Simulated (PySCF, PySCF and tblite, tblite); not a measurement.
# C5H10BClS: a path driven as a shift of bonds, and NMR exchange

How fast is a shift of bonds in C5H10BClS (`C=C(C)CB(Cl)SC`), and when do the exchanging lines merge?

Programs: PySCF 2.14.0 with density-fitted response routines of our own, and tblite 0.8.0. All values are computed, except where a source is named. Atoms count from 0 throughout.

### Step 1. The molecule as given

18 atoms, charge 0, multiplicity 1; geometry from: force field or distance geometry start.

Bonds of the start (Å): B4–Cl5 1.84, B4–S6 1.89, C0–C1 1.35, C0–H8 1.09, C0–H9 1.08, C1–C2 1.50, C1–C3 1.51, C2–H10 1.10, C2–H11 1.12, C2–H12 1.11, C3–B4 1.59, C3–H13 1.11, C3–H14 1.10, C7–H15 1.11, C7–H16 1.11, C7–H17 1.11, S6–C7 1.83.

### Step 2. GFN2-xTB relaxation, start minimum

Job settings and geometry (Å):

```
{"job": {"xc": "GFN2-xTB", "basis": "xTB", "kind": "relax"}, "charge": 0, "multiplicity": 1}
C     -0.464200     0.451800     1.927600
C     -0.936800     0.444700     0.658000
C     -1.947900    -0.589900     0.268900
C     -0.424300     1.452800    -0.345700
B      1.021200     1.038600    -0.869500
Cl     2.439900     2.189500    -0.646200
S      1.252300    -0.518200    -1.919100
C      1.853800    -1.530200    -0.521500
H     -0.826000    -0.267900     2.660200
H      0.264700     1.182100     2.246600
H     -1.561700    -1.609000     0.443700
H     -2.886700    -0.449500     0.864100
H     -2.219100    -0.498200    -0.800900
H     -0.378100     2.453600     0.123700
H     -1.113400     1.519200    -1.205000
H      2.094900    -2.546800    -0.889400
H      2.762200    -1.080800    -0.080700
H      1.060600    -1.635400     0.251200
```

Run with:

```sh
$ OMP_NUM_THREADS=1 python ens_run.py task.json out
```

One launch serves the whole session.

Output:

```text
step      E/eV     max force
  0    -675.49203    1.860
  1    -675.62416    1.450
  2    -675.71579    0.753
  3    -675.74313    0.373
  4    -675.75370    0.351
  5    -675.75914    0.234
  6    -675.76497    0.163
  7    -675.77009    0.200
  8    -675.77525    0.214
  9    -675.77981    0.188
 10    -675.78448    0.156
 11    -675.78975    0.188
 12    -675.79604    0.223
 13    -675.80403    0.258
 14    -675.81437    0.273
 15    -675.82662    0.339
 16    -675.84066    0.446
 17    -675.85779    0.429
 18    -675.87771    0.415
 19    -675.89801    0.478
 20    -675.91654    0.390
 21    -675.93230    0.323
 22    -675.94589    0.318
 23    -675.95901    0.285
 24    -675.97009    0.349
 25    -675.97495    0.321
 26    -675.98567    0.202
 27    -675.99168    0.193
 28    -675.99640    0.169
 29    -676.00079    0.182
 30    -676.00535    0.163
 31    -676.01016    0.148
 32    -676.01538    0.177
 33    -676.02064    0.173
 34    -676.02556    0.164
 35    -676.03026    0.167
 36    -676.03506    0.174
 37    -676.04003    0.171
 38    -676.04494    0.192
 39    -676.04987    0.167
 40    -676.05560    0.203
 41    -676.06273    0.223
 42    -676.07092    0.211
 43    -676.07951    0.279
 44    -676.08838    0.279
 45    -676.09792    0.223
 46    -676.10931    0.259
 47    -676.12298    0.283
 48    -676.13575    0.287
 49    -676.14223    0.453
 50    -676.15539    0.253
 51    -676.16685    0.236
 52    -676.17928    0.226
 53    -676.19137    0.271
 54    -676.20274    0.252
 55    -676.21617    0.250
 56    -676.22725    0.230
 57    -676.23752    0.261
 58    -676.24509    0.306
 59    -676.25644    0.290
 60    -676.26643    0.277
 61    -676.27291    0.205
 62    -676.27897    0.198
 63    -676.28891    0.257
 64    -676.29674    0.215
 65    -676.30516    0.203
 66    -676.31056    0.159
 67    -676.31340    0.182
 68    -676.31654    0.245
 69    -676.32063    0.151
 70    -676.32780    0.183
 71    -676.33213    0.251
 72    -676.33585    0.140
 73    -676.33943    0.163
 74    -676.34353    0.178
 75    -676.34772    0.130
 76    -676.35024    0.090
 77    -676.35139    0.079
 78    -676.35214    0.062
 79    -676.35272    0.056
 80    -676.35315    0.053
 81    -676.35355    0.047
 82    -676.35390    0.044
 83    -676.35443    0.049
 84    -676.35500    0.061
 85    -676.35573    0.065
 86    -676.35669    0.083
 87    -676.35805    0.089
 88    -676.35977    0.088
 89    -676.36159    0.094
 90    -676.36321    0.094
 91    -676.36468    0.092
 92    -676.36620    0.097
 93    -676.36781    0.086
 94    -676.36691    0.255
 95    -676.36985    0.086
 96    -676.37058    0.078
 97    -676.37320    0.099
 98    -676.37403    0.087
 99    -676.37544    0.073
100    -676.37623    0.067
101    -676.37690    0.057
102    -676.37736    0.041
103    -676.37761    0.035
104    -676.37769    0.039
105    -676.37780    0.028
106    -676.37787    0.018
107    -676.37798    0.016
108    -676.37803    0.018
109    -676.37809    0.018
110    -676.37813    0.018
111    -676.37817    0.015
112    -676.37820    0.014
113    -676.37822    0.010
114    -676.37824    0.010
115    -676.37826    0.011
116    -676.37828    0.012
117    -676.37830    0.011
118    -676.37832    0.010
119    -676.37834    0.009
120    -676.37836    0.008
121    -676.37837    0.009
122    -676.37839    0.011
123    -676.37842    0.014
124    -676.37848    0.021
125    -676.37857    0.024
126    -676.37869    0.027
127    -676.37881    0.025
128    -676.37893    0.021
129    -676.37903    0.020
130    -676.37912    0.022
131    -676.37918    0.019
132    -676.37922    0.015
133    -676.37927    0.018
134    -676.37932    0.019
135    -676.37936    0.024
136    -676.37939    0.014
137    -676.37940    0.011
138    -676.37942    0.009
139    -676.37943    0.009
140    -676.37944    0.007
141    -676.37945    0.007
142    -676.37946    0.008
143    -676.37947    0.007
144    -676.37948    0.005
145    -676.37948    0.004
146    -676.37949    0.005
147    -676.37949    0.007
148    -676.37950    0.006
149    -676.37950    0.006
150    -676.37951    0.006
151    -676.37952    0.007
152    -676.37953    0.009
153    -676.37954    0.009
154    -676.37955    0.007
155    -676.37956    0.008
156    -676.37957    0.008
157    -676.37958    0.009
158    -676.37959    0.009
159    -676.37961    0.008
160    -676.37962    0.008
161    -676.37964    0.007
162    -676.37965    0.008
163    -676.37967    0.009
164    -676.37968    0.009
165    -676.37969    0.007
166    -676.37969    0.005
167    -676.37970    0.007
168    -676.37971    0.009
169    -676.37971    0.009
170    -676.37972    0.009
171    -676.37973    0.009
172    -676.37974    0.010
173    -676.37976    0.012
174    -676.37978    0.014
175    -676.37980    0.012
176    -676.37982    0.009
177    -676.37983    0.010
178    -676.37985    0.013
179    -676.37986    0.013
180    -676.37988    0.008
181    -676.37989    0.007
182    -676.37989    0.006
183    -676.37990    0.006
184    -676.37991    0.006
185    -676.37991    0.004
186    -676.37991    0.003
```

Relaxing gained 0.888 eV and moved the atoms by 1.10 Å on average (rms).

### Step 3. Relaxed scan, to the middle

Job settings and geometry (Å):

```
{"job": {"xc": "GFN2-xTB", "basis": "xTB", "coordinate": [["d", [4, 3], 1], ["d", [4, 0], -1]], "kind": "drive"}, "charge": 0, "multiplicity": 1}
C     -1.149902     1.053436     2.153379
C     -1.246400     0.672451     0.889886
C     -2.163515    -0.419877     0.436580
C     -0.410148     1.306419    -0.204598
B      0.927097     0.458723    -0.377371
Cl     2.317248     0.840967     0.574327
S      0.940264    -0.935084    -1.494083
C      2.610651    -1.642182    -1.294181
H     -1.739060     0.595509     2.929559
H     -0.483930     1.840892     2.463156
H     -2.614944    -0.929308     1.283578
H     -2.957812    -0.004337    -0.183287
H     -1.618906    -1.143100    -0.168938
H     -0.191028     2.338928     0.071300
H     -0.997096     1.318112    -1.124334
H      2.660204    -2.515554    -1.935402
H      3.348496    -0.906337    -1.596822
H      2.760021    -1.923340    -0.256876
```

Output:

```text
point  coordinate     E/eV
  0     -1.584     -676.37024
  1     -1.431     -676.34543
  2     -1.281     -676.30098
  3     -1.138     -676.22472
  4     -0.988     -676.12352
  5     -0.842     -675.98411
  6     -0.687     -675.81747
  7     -0.525     -675.63994
  8     -0.348     -675.49274
  9     -0.172     -675.40983
 10     -0.007     -675.37717
```

The highest point is number 10, 22.9 kcal/mol above the first.

### Step 4. Relaxed scan, from the middle, back

Job settings and geometry (Å):

```
{"job": {"xc": "GFN2-xTB", "basis": "xTB", "coordinate": [["d", [4, 3], 1], ["d", [4, 0], -1]], "kind": "drive"}, "charge": 0, "multiplicity": 1}
C     -0.191365     0.417308     1.576807
C     -1.194586     0.682041     0.609616
C     -2.249772    -0.312948     0.291357
C     -0.760433     1.618604    -0.371602
B      0.556442     0.538523    -0.000926
Cl     2.104388     1.498158     0.163609
S      0.668453    -1.020388    -1.068014
C      2.354500    -1.589883    -0.689751
H     -0.310442    -0.476868     2.174880
H      0.235970     1.235190     2.139421
H     -2.447955    -0.967504     1.135731
H     -3.163441     0.207472     0.010862
H     -1.939909    -0.927042    -0.555021
H     -0.422409     2.596561    -0.061541
H     -1.314883     1.648116    -1.299510
H      2.488795    -2.528238    -1.217166
H      3.065908    -0.850594    -1.044058
H      2.460194    -1.737411     0.380446
```

Output:

```text
point  coordinate     E/eV
  0     -0.177     -675.41306
  1     -0.352     -675.49759
  2     -0.523     -675.64181
  3     -0.682     -675.80991
  4     -0.836     -675.98013
  5     -0.980     -676.11500
  6     -1.123     -676.21309
  7     -1.270     -676.29788
```

### Step 5. Relaxed scan, from the middle, on

job is that of step 4.

Output:

```text
point  coordinate     E/eV
  0      0.147     -675.36088
  1      0.317     -675.36865
  2      0.517     -675.61756
  3      0.679     -675.80358
  4      0.830     -675.97034
  5      0.976     -676.10668
  6      1.124     -676.22306
  7      1.267     -676.29127
```

### Step 6. Nudged elastic band, leg 1

Job settings and geometry (Å):

```
{"job": {"xc": "GFN2-xTB", "basis": "xTB", "kind": "neb"}, "charge": 0, "multiplicity": 1}
C     -1.160163     1.044191     2.162469
C     -1.256950     0.658872     0.900365
C     -2.164082    -0.444156     0.452688
C     -0.430705     1.298529    -0.198411
B      0.914318     0.464367    -0.376694
Cl     2.294514     0.839930     0.592124
S      0.946518    -0.907085    -1.520209
C      2.620594    -1.604943    -1.319630
H     -1.740832     0.582087     2.942494
H     -0.501483     1.839594     2.467252
H     -2.612636    -0.952153     1.302091
H     -2.961102    -0.039400    -0.170877
H     -1.612501    -1.166766    -0.147324
H     -0.220341     2.333364     0.075779
H     -1.020756     1.303180    -1.116235
H      2.693506    -2.446654    -1.999718
H      3.356159    -0.848020    -1.571297
H      2.751466    -1.933031    -0.293636
```

Output:

```text
image   E - E0 / eV
  0       0.0000
  1       1.7551
  2      16.0994
  3       0.2602
  4       0.0388
  5       0.0214
  6       0.0000
```

The run did not converge, so its numbers are no properties of the molecule.

### Step 7. Saddle search, leg 1

Job settings and geometry (Å):

```
{"job": {"xc": "GFN2-xTB", "basis": "xTB", "kind": "saddle"}, "charge": 0, "multiplicity": 1}
C     -0.162262     0.413160     1.440250
C     -1.192508     0.690236     0.470501
C     -2.247095    -0.311963     0.163370
C     -0.799607     1.641472    -0.480315
B      0.578717     0.505912    -0.070906
Cl     2.090407     1.525531    -0.026473
S      0.674595    -1.039103    -1.165121
C      2.366647    -1.603272    -0.805027
H     -0.293098    -0.491151     2.021813
H      0.202285     1.231453     2.048512
H     -2.436590    -0.957663     1.016946
H     -3.164528     0.201568    -0.117716
H     -1.937959    -0.933634    -0.677309
H     -0.374461     2.585420    -0.178411
H     -1.355055     1.693860    -1.406158
H      2.501689    -2.536480    -1.341533
H      3.072027    -0.856789    -1.156181
H      2.476797    -1.758555     0.263758
```

Output:

```text
step      E/eV     max force
  0    -675.36088   0.0993
  1    -675.36020   0.1297
  2    -675.36141   0.1142
  3    -675.36167   0.2174
  4    -675.36297   0.0391
  5    -675.36387   0.1294
  6    -675.36351   0.0196
  7    -675.36432   0.0194
  8    -675.36566   0.0420
  9    -675.36472   0.0158
 10    -675.36551   0.0235
 11    -675.36622   0.0166
 12    -675.36714   0.0321
 13    -675.36799   0.0436
 14    -675.36889   0.0496
 15    -675.36992   0.0355
 16    -675.37090   0.0386
 17    -675.37154   0.0680
 18    -675.37167   0.0479
 19    -675.37109   0.1582
 20    -675.37182   0.0326
 21    -675.37211   0.0294
 22    -675.37224   0.0243
 23    -675.37231   0.0136
 24    -675.37234   0.0095
 25    -675.37235   0.0024
lowest wavenumbers (cm-1): -213.3 34.2 81.2 115.6 138.5 157.3
```

Point group C1; 1 imaginary mode, 213i cm⁻¹, carried by B4, C3. Steps downhill from it reached both ends.

### Step 8. DFT refinement, start: PBE0-D3(BJ)/def2-SVP

Job settings and geometry (Å):

```
{"job": {"xc": "PBE0", "basis": "def2-SVP", "kind": "refine"}, "charge": 0, "multiplicity": 1}
C     -1.149902     1.053436     2.153379
C     -1.246400     0.672451     0.889886
C     -2.163515    -0.419877     0.436580
C     -0.410148     1.306419    -0.204598
B      0.927097     0.458723    -0.377371
Cl     2.317248     0.840967     0.574327
S      0.940264    -0.935084    -1.494083
C      2.610651    -1.642182    -1.294181
H     -1.739060     0.595509     2.929559
H     -0.483930     1.840892     2.463156
H     -2.614944    -0.929308     1.283578
H     -2.957812    -0.004337    -0.183287
H     -1.618906    -1.143100    -0.168938
H     -0.191028     2.338928     0.071300
H     -0.997096     1.318112    -1.124334
H      2.660204    -2.515554    -1.935402
H      3.348496    -0.906337    -1.596822
H      2.760021    -1.923340    -0.256876
```

Output:

```text
step      E/eV     max force
  0    -29357.83844   1.1321
  1    -29357.90966   0.3617
  2    -29357.91294   0.3084
  3    -29357.91462   0.2029
  4    -29357.91657   0.1372
  5    -29357.91721   0.1056
  6    -29357.91853   0.1013
  7    -29357.91850   0.0999
  8    -29357.91924   0.0137
```

Wall time 5 min (1 thread of Arm Neoverse N1, shared host); peak memory 0.68 GiB.

Gain 0.081 eV; displacement 0.07 Å root mean square.

DFT refinement, saddle of leg 1: PBE0-D3(BJ)/def2-SVP:

Job settings and geometry (Å):

```
{"job": {"xc": "PBE0", "basis": "def2-SVP", "kind": "refine"}, "charge": 0, "multiplicity": 1}
C     -0.066919     0.371426     1.368353
C     -1.164924     0.680864     0.471392
C     -2.197770    -0.346409     0.179840
C     -0.866270     1.703032    -0.424385
B      0.598418     0.564369    -0.148215
Cl     2.058994     1.653033    -0.161588
S      0.693541    -0.919975    -1.316778
C      2.288264    -1.615035    -0.774710
H     -0.149907    -0.573032     1.891630
H      0.285359     1.158133     2.023802
H     -2.699290    -0.625017     1.105167
H     -2.928331     0.017292    -0.537581
H     -1.727622    -1.241263    -0.229515
H     -0.414065     2.624056    -0.094058
H     -1.474834     1.806839    -1.311339
H      2.497571    -2.458435    -1.423441
H      3.059568    -0.858097    -0.876352
H      2.208216    -1.941781     0.257779
```

Output:

```text
step      E/eV     max force
  0    -29356.81356   0.8117
  1    -29356.87620   0.4245
  2    -29356.90141   0.2114
  3    -29356.90681   0.2137
  4    -29356.90638   0.2764
  5    -29356.89831   0.4363
  6    -29356.90362   0.1708
  7    -29356.91110   0.0891
  8    -29356.91275   0.2261
  9    -29356.91315   0.0632
 10    -29356.91379   0.1491
 11    -29356.91373   0.0373
 12    -29356.91480   0.0312
 13    -29356.91595   0.0961
 14    -29356.91530   0.0326
 15    -29356.91593   0.0344
 16    -29356.91653   0.0311
 17    -29356.91683   0.0479
 18    -29356.91746   0.0404
 19    -29356.91829   0.0636
 20    -29356.91878   0.1014
 21    -29356.91902   0.1759
 22    -29356.91887   0.0641
 23    -29356.91935   0.0307
 24    -29356.91970   0.0555
```

It took 14 min on 1 thread of Arm Neoverse N1, shared host; peak memory 0.68 GiB.

Why it failed: The run ended before it met its thresholds. Numbers from the part that failed are no properties of the molecule.

### Step 9. Shieldings, start: BHandHLYP/pcSseg-1

Job settings and geometry (Å):

```
{"job": {"kind": "nmr", "xc": "BHandHLYP", "basis": "pcSseg-1", "pop": false}, "charge": 0, "multiplicity": 1}
C     -1.149902     1.053436     2.153379
C     -1.246400     0.672451     0.889886
C     -2.163515    -0.419877     0.436580
C     -0.410148     1.306419    -0.204598
B      0.927097     0.458723    -0.377371
Cl     2.317248     0.840967     0.574327
S      0.940264    -0.935084    -1.494083
C      2.610651    -1.642182    -1.294181
H     -1.739060     0.595509     2.929559
H     -0.483930     1.840892     2.463156
H     -2.614944    -0.929308     1.283578
H     -2.957812    -0.004337    -0.183287
H     -1.618906    -1.143100    -0.168938
H     -0.191028     2.338928     0.071300
H     -0.997096     1.318112    -1.124334
H      2.660204    -2.515554    -1.935402
H      3.348496    -0.906337    -1.596822
H      2.760021    -1.923340    -0.256876
```

Output:

```text
coarse grid: 15968 points
cycle   1  E = -1079.5563168622  dE =  1.072e+00  |g| = 3.784e-01  |ddm| = 3.716e+00
cycle   2  E = -1079.5847068743  dE = -2.839e-02  |g| = 2.652e-01  |ddm| = 6.319e-01
cycle   3  E = -1079.6017773505  dE = -1.707e-02  |g| = 5.610e-02  |ddm| = 2.842e-01
cycle   4  E = -1079.6024785512  dE = -7.012e-04  |g| = 3.034e-02  |ddm| = 8.459e-02
cycle   5  E = -1079.6027221182  dE = -2.436e-04  |g| = 4.981e-03  |ddm| = 3.355e-02
cycle   6  E = -1079.6027284639  dE = -6.346e-06  |g| = 1.771e-03  |ddm| = 6.265e-03
final grid: 144464 points
cycle   7  E = -1079.6395896219  dE = -2.122e-05  |g| = 3.956e-03  |ddm| = 1.785e-02
cycle   8  E = -1079.6395900821  dE = -4.602e-07  |g| = 3.763e-03  |ddm| = 6.898e-03
cycle   9  E = -1079.6395936700  dE = -3.588e-06  |g| = 4.766e-04  |ddm| = 3.458e-03
cycle  10  E = -1079.6395937207  dE = -5.067e-08  |g| = 1.414e-04  |ddm| = 4.726e-04
cycle  11  E = -1079.6395937260  dE = -5.302e-09  |g| = 3.769e-05  |ddm| = 1.643e-04
cycle  12  E = -1079.6395937264  dE = -3.984e-10  |g| = 8.424e-06  |ddm| = 4.887e-05
converged SCF energy = -1079.6395937264

GIAO shielding tensors (ppm)
atom      isotropic    diamagn.    paramagn.     s11        s22        s33       span
  0 C       67.242     252.037    -184.795    -42.729     98.803    145.652    188.381
  1 C       35.824     261.917    -226.093    -93.088     39.430    161.131    254.219
  2 C      160.867     246.111     -85.244    142.854    154.040    185.707     42.853
  3 C      147.881     249.577    -101.696    126.481    149.549    167.612     41.131
  4 B       37.718     192.330    -154.612    -16.410     32.342     97.222    113.633
  5 Cl     767.500    1150.880    -383.379    527.531    755.891   1019.079    491.547
  6 S      480.004    1060.019    -580.015    256.560    560.711    622.740    366.180
  7 C      167.969     249.675     -81.707    157.679    163.803    182.424     24.745
  8 H       26.838      30.806      -3.969     23.954     25.307     31.252      7.298
  9 H       26.797      32.100      -5.303     23.035     25.482     31.873      8.838
 10 H       30.180      30.292      -0.112     26.164     28.436     35.939      9.774
 11 H       30.130      28.955       1.175     26.864     27.459     36.066      9.201
 12 H       29.593      31.527      -1.935     23.942     30.485     34.351     10.409
 13 H       29.501      32.193      -2.692     26.699     27.960     33.845      7.146
 14 H       29.978      32.455      -2.477     27.919     28.710     33.306      5.387
 15 H       29.863      28.595       1.268     24.176     27.130     38.283     14.107
 16 H       29.495      29.409       0.085     24.366     27.789     36.330     11.964
 17 H       29.472      30.822      -1.350     24.343     28.368     35.706     11.363
```

It took 46 s on 1 thread of Arm Neoverse N1, shared host; peak memory 0.93 GiB.

In short: HOMO -7.99 eV, LUMO 0.22 eV; dipole 1.04 D.

(Part 1 of 2 ends here.)
